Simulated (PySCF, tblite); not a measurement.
**CH3B2BrF radical: geometry, infrared bands and EPR parameters**

Wanted: the infrared bands and EPR parameters of CH3B2BrF radical (`F[B]CBBr`), by calculation.

The runs use tblite 0.8.0 and PySCF 2.14.0, with density-fitted response routines of our own; the level of theory stands in each step. All values are computed, except where a source is named. Atoms count from 0, in the outputs and in this text.

### 1 Starting geometry

8 atoms, charge 0, multiplicity 2; geometry from: force field or distance geometry start.

Bonds of the start (Å): F0–B1 1.46, B1–C2 1.57, C2–B3 1.59, B3–Br4 1.99, C2–H5 1.12, C2–H6 1.10, B3–H7 1.19.

### 2 Relaxing the molecule with GFN2-xTB

The job: settings as JSON, then the geometry in Å.

```
{"job": {"kind": "relax", "xc": "GFN2-xTB", "basis": "xTB"}, "charge": 0, "multiplicity": 2}
F      2.763200     0.302700     0.395100
B      1.340000     0.426000     0.678600
C      0.285000    -0.249300    -0.271200
B     -1.187200     0.036400     0.271300
Br    -2.517400     1.031900    -0.820300
H      0.375400     0.184600    -1.294400
H      0.452300    -1.337000    -0.324900
H     -1.502100    -0.386000     1.341200
```

Run with:

```
$ OMP_NUM_THREADS=1 python probes_run.py task.json out
```

The driver reads the jobs from task.json and runs them one after another.

The program printed:

```text
step      E/eV     max force
  0    -405.80490    3.392
  1    -406.12584    1.610
  2    -406.18372    2.506
  3    -406.24162    0.640
  4    -406.25947    0.315
  5    -406.27322    0.327
  6    -406.27782    0.278
  7    -406.28737    0.201
  8    -406.29009    0.233
  9    -406.29508    0.175
 10    -406.29813    0.169
 11    -406.30166    0.190
 12    -406.30465    0.169
 13    -406.30732    0.136
 14    -406.30912    0.124
 15    -406.31089    0.162
 16    -406.31339    0.186
 17    -406.31662    0.180
 18    -406.31941    0.188
 19    -406.32136    0.159
 20    -406.32302    0.144
 21    -406.32447    0.142
 22    -406.32561    0.087
 23    -406.32614    0.043
 24    -406.32634    0.045
 25    -406.32652    0.057
 26    -406.32688    0.070
 27    -406.32745    0.098
 28    -406.32810    0.094
 29    -406.32863    0.065
 30    -406.32918    0.078
 31    -406.32991    0.102
 32    -406.33099    0.107
 33    -406.33226    0.116
 34    -406.33331    0.101
 35    -406.33410    0.102
 36    -406.33501    0.098
 37    -406.33670    0.115
 38    -406.33951    0.168
 39    -406.34174    0.207
 40    -406.33462    0.468
 41    -406.34351    0.101
 42    -406.34409    0.093
 43    -406.34513    0.082
 44    -406.34587    0.075
 45    -406.34692    0.081
 46    -406.34758    0.073
 47    -406.34801    0.050
 48    -406.34833    0.051
 49    -406.34856    0.045
 50    -406.34871    0.034
 51    -406.34883    0.029
 52    -406.34893    0.029
 53    -406.34907    0.032
 54    -406.34927    0.043
 55    -406.34953    0.058
 56    -406.34990    0.081
 57    -406.35032    0.097
 58    -406.35132    0.105
 59    -406.35180    0.085
 60    -406.35273    0.156
 61    -406.35389    0.110
 62    -406.35634    0.154
 63    -406.34842    1.022
 64    -406.35922    0.205
 65    -406.36066    0.145
 66    -406.36305    0.174
 67    -406.36341    0.481
 68    -406.36524    0.207
 69    -406.36631    0.209
 70    -406.36719    0.973
 71    -406.37359    0.096
 72    -406.37805    0.175
 73    -406.36582    1.384
 74    -406.38182    0.263
 75    -406.38439    0.312
 76    -406.37247    1.448
 77    -406.39007    0.340
 78    -406.39374    0.385
 79    -406.39437    1.390
 80    -406.40761    0.412
 81    -406.41515    0.423
 82    -406.42975    1.260
 83    -406.44660    0.358
 84    -406.46262    0.271
 85    -406.46621    1.170
 86    -406.48220    0.169
 87    -406.48969    0.228
 88    -406.48559    1.155
 89    -406.50181    0.165
 90    -406.50629    0.175
 91    -406.50770    0.689
 92    -406.51343    0.116
 93    -406.51511    0.116
 94    -406.51733    0.287
 95    -406.51862    0.064
 96    -406.51924    0.032
 97    -406.51965    0.032
 98    -406.51981    0.027
 99    -406.51988    0.014
100    -406.51989    0.004
```

Along the way: (not every step is listed)

| step | energy from step 0 (eV) | largest force (eV/Å) |
| --- | --- | --- |
| 0 | 0.0000 | 3.3917 |
| 1 | -0.3209 | 1.6101 |
| 2 | -0.3788 | 2.5064 |
| 3 | -0.4367 | 0.6401 |
| 4 | -0.4546 | 0.3146 |
| 5 | -0.4683 | 0.3267 |
| 6 | -0.4729 | 0.2778 |
| 7 | -0.4825 | 0.2015 |
| 8 | -0.4852 | 0.2329 |
| 16 | -0.5085 | 0.1859 |
| 24 | -0.5214 | 0.0453 |
| 32 | -0.5261 | 0.1075 |
| 40 | -0.5297 | 0.4683 |
| 48 | -0.5434 | 0.0514 |
| 56 | -0.5450 | 0.0809 |
| 64 | -0.5543 | 0.2050 |
| 72 | -0.5731 | 0.1754 |
| 80 | -0.6027 | 0.4124 |
| 88 | -0.6807 | 1.1545 |
| 95 | -0.7137 | 0.0638 |
| 96 | -0.7143 | 0.0318 |
| 97 | -0.7148 | 0.0321 |
| 98 | -0.7149 | 0.0266 |
| 99 | -0.7150 | 0.0145 |
| 100 | -0.7150 | 0.0037 |

Close pairs (by a distance rule), those that changed most:

```
  bond  before (Å)  after (Å)  change (Å)
 F0–B1       1.456      1.306      -0.150
B3–Br4       1.988      1.873      -0.115
 C2–B3       1.595      1.567      -0.028
 C2–H5       1.115      1.090      -0.025
 B3–H7       1.193      1.171      -0.021
 B1–C2       1.572      1.587      +0.015
 C2–H6       1.102      1.094      -0.008
```

The end geometry stands in the next job.

### 3 Infrared spectrum with GFN2-xTB

The job: settings as JSON, then the geometry in Å.

```
{"job": {"kind": "ir", "xc": "GFN2-xTB", "basis": "xTB"}, "charge": 0, "multiplicity": 2}
F      1.801087     0.540331     1.256731
B      1.501505     0.504973    -0.014254
C      0.273346    -0.314045    -0.595575
B     -0.967024    -0.014799     0.314149
Br    -2.188698     1.312743    -0.189505
H      0.102387    -0.125472    -1.655347
H      0.606529    -1.350744    -0.488929
H     -1.120074    -0.543574     1.348164
```

The program printed:

```text
mode    cm-1     km/mol
  1      45.9      2.47
  2     137.6      4.16
  3     201.6      4.19
  4     289.5      3.05
  5     385.0      2.56
  6     607.8      4.40
  7     655.5     67.88
  8     774.8     51.04
  9     854.9      8.69
 10     946.2     25.65
 11     981.7     64.43
 12    1092.9    110.33
 13    1144.0    223.29
 14    1298.3    332.50
 15    1436.7      7.04
 16    2641.9     75.02
 17    2943.3      4.47
 18    2990.6     26.86
```

Which atoms move in the most intense modes:

```csv
cm⁻¹,km/mol,atoms
656,67.9,"H7 56 %, B3 33 %"
775,51.0,"H6 30 %, C2 18 %, B1 15 %, B3 14 %"
982,64.4,"C2 41 %, B3 30 %, H7 10 %, H6 10 %"
1093,110.3,"H7 41 %, B3 32 %, H6 13 %, H5 10 %"
1144,223.3,"H5 62 %, C2 13 %"
1298,332.5,"B1 63 %, F0 26 %"
2642,75.0,H7 92 %
2991,26.9,H5 93 %
```

### 4 g tensor and hyperfine couplings: B3LYP/def2-TZVP-core+pcH-1

The job, as its differences from that of step 3:

```diff
@@ -1,2 +1,2 @@
-{"job": {"kind": "ir", "xc": "GFN2-xTB", "basis": "xTB"}, "charge": 0, "multiplicity": 2}
+{"job": {"kind": "epr", "basis": "pcH-1"}, "charge": 0, "multiplicity": 2}
 F      1.801087     0.540331     1.256731
```

Method: UKS B3LYP, def2-TZVP-core on Br, pcH-1 on B C F H, non-relativistic, mean-field spin-orbit, GIAO.

The program printed:

```text
UKS, coarse grid
  cycle   1  E = -2763.60582109  |g| = 1.60e+00
  cycle   2  E = -2763.55430900  |g| = 7.83e-01
  cycle   3  E = -2763.61147754  |g| = 5.35e-01
  cycle   4  E = -2763.69138863  |g| = 8.00e-02
  cycle   5  E = -2763.69275826  |g| = 1.89e-02
  cycle   6  E = -2763.69290071  |g| = 6.33e-03
  cycle   7  E = -2763.69292064  |g| = 1.45e-03
  cycle   8  E = -2763.69292377  |g| = 8.99e-04
UKS, final grid
  cycle   1  E = -2763.69298602  |g| = 1.33e-03
  cycle   2  E = -2763.69298486  |g| = 2.08e-03
  cycle   3  E = -2763.69298692  |g| = 1.01e-04
  cycle   4  E = -2763.69298693  |g| = 5.29e-05
  cycle   5  E = -2763.69298693  |g| = 2.38e-05
E = -2763.69298693 Eh   <S^2> = 0.7519 (exact 0.7500)
g shifts (ppm)      1          2          3
  rmc          -139       -139       -139
  gc             26         -5         16
  oz_so       -6463         49       2432
  total       -6575        -95       2310
hyperfine (MHz)  atom isotope    a_iso     a_fc   dipolar eigenvalues
    0   19F     319.38     319.99   -185.19   -146.35    331.54
    1   11B     548.91     549.08    -37.44    -34.56     72.00
    2   13C      77.29      77.38     -9.55     -7.86     17.41
    3   11B      14.62      14.58     -4.20     -3.30      7.50
    4  79Br       1.93       2.12     -8.42     -6.20     14.63
    5    1H      22.79      22.81     -7.27     -4.78     12.05
    6    1H      -8.57      -8.57     -7.09     -2.75      9.84
    7    1H       0.09       0.09     -2.33     -1.33      3.66
```

It took 68 s on 1 thread of Arm Neoverse V2, shared host; peak memory 0.84 GiB.

Principal g values 1.99574, 2.00222, 2.00463; g(iso) = 2.00087, against 2.00232 for a free electron.

Mean a(iso) over the nuclei that a row names, and the largest dipolar term of the row (other rows stand at the frozen geometry):

```csv
nuclei,isotope,a(iso) (MHz),"a(iso) (G, at g = 2.0023)",largest dipolar term (MHz)
B1,11B,548.9,195.9,72.0
F0,19F,319.4,114.0,331.5
C2,13C,77.3,27.6,17.4
B3,11B,14.6,5.2,7.5
"H5, H6",1H,7.1,2.5,12.0
Br4,79Br,1.9,0.7,14.6
H7,1H,0.1,0.0,3.7
```

Mulliken spin populations:

| atom | value (e) |
| --- | --- |
| F0 | 0.03 |
| B1 | 0.90 |
| C2 | 0.01 |
| B3 | 0.05 |
| Br4 | 0.00 |
| H5 | 0.00 |
| H6 | 0.00 |
| H7 | 0.00 |

In first order the couplings over 0.8 MHz of 11B, 19F, 1H, 79Br give 384 distinct lines over 724.3 G, if the averaged nuclei exchange fast; the same motion can average rows kept apart here too.

Orbitals, density, ELF and potential are computed afterwards from the orbital file.

ELF in a plane through or near 3 of the atoms.

Values, 10 rows by 14 columns:
```
0.00 0.00 0.00 0.00 0.00 0.00 0.00 0.00 0.00 0.00 0.00 0.00 0.00 0.00
0.00 0.00 0.00 0.00 0.00 0.00 0.00 0.00 0.00 0.00 0.00 0.00 0.00 0.00
0.00 0.00 0.00 0.10 0.36 0.39 0.09 0.00 0.01 0.01 0.04 0.05 0.01 0.00
0.00 0.00 0.02 0.51 0.78 0.83 0.33 0.01 0.10 0.19 0.57 0.68 0.36 0.02
0.00 0.00 0.01 0.18 0.69 0.61 0.22 0.23 0.34 0.77 0.55 0.87 0.74 0.13
0.00 0.00 0.43 0.75 0.70 0.43 0.90 0.68 0.38 0.73 0.28 0.79 0.67 0.10
0.00 0.00 0.11 0.60 0.46 0.29 0.82 0.92 0.10 0.30 0.77 0.72 0.30 0.02
0.00 0.00 0.00 0.01 0.01 0.11 0.98 0.99 0.41 0.01 0.20 0.14 0.02 0.00
0.00 0.00 0.00 0.00 0.00 0.01 0.33 0.52 0.03 0.00 0.00 0.00 0.00 0.00
0.00 0.00 0.00 0.00 0.00 0.00 0.00 0.00 0.00 0.00 0.00 0.00 0.00 0.00
```
The map spans 10.0 Å across and 8.4 Å up, centred on the molecule. Atoms in the plane (x, y in Å): F0 (-1.7, 1.4), B1 (-1.4, 0.2), H5 (-0.1, -1.6).

On the surface of density 0.002 e/bohr³ the electrostatic potential runs from -0.50 V near F0 to 1.55 V near B1.

The spin density lies nearest to B1 75 %; F0 9 %; C2 6 %.

### 5 Outcome

```
                                                                  quantity                  value
                                 strongest single infrared mode (GFN2-xTB)  1298 cm⁻¹, 332 km/mol
                                              zero-point energy (GFN2-xTB)          27.8 kcal/mol
                                                            g(iso) (B3LYP)                2.00087
                                                                      ⟨S²⟩     0.752 (exact 0.75)
                                        largest a(iso) (averaged by class)   11B on B1, 548.9 MHz
potential on the surface of density 0.002 e/bohr³, 1st and 99th percentile     -0.50 V and 1.55 V
```

In words: Relaxing lowered the energy by 0.715 eV in 100 steps; the close pair that moved most is F0–B1, from 1.456 to 1.306 Å. All 18 modes are real, so the xTB geometry is a minimum. The strongest single mode, at 1298 cm⁻¹, moves mainly B1. Unscaled tight-binding wavenumbers are off by several per cent, some by more. Its intensities can rank the bands wrongly. B1 carries the largest spin population, 0.90 e. The isotropic g lies 1.5 ppt below the free-electron value. The hyperfine terms hold no scalar relativity, which the heavier nuclei need. These values are for one conformer; the search (at its own cheap level) found 2 more, at 0.83, 0.89 kcal/mol, and measured spectra average over such forms.
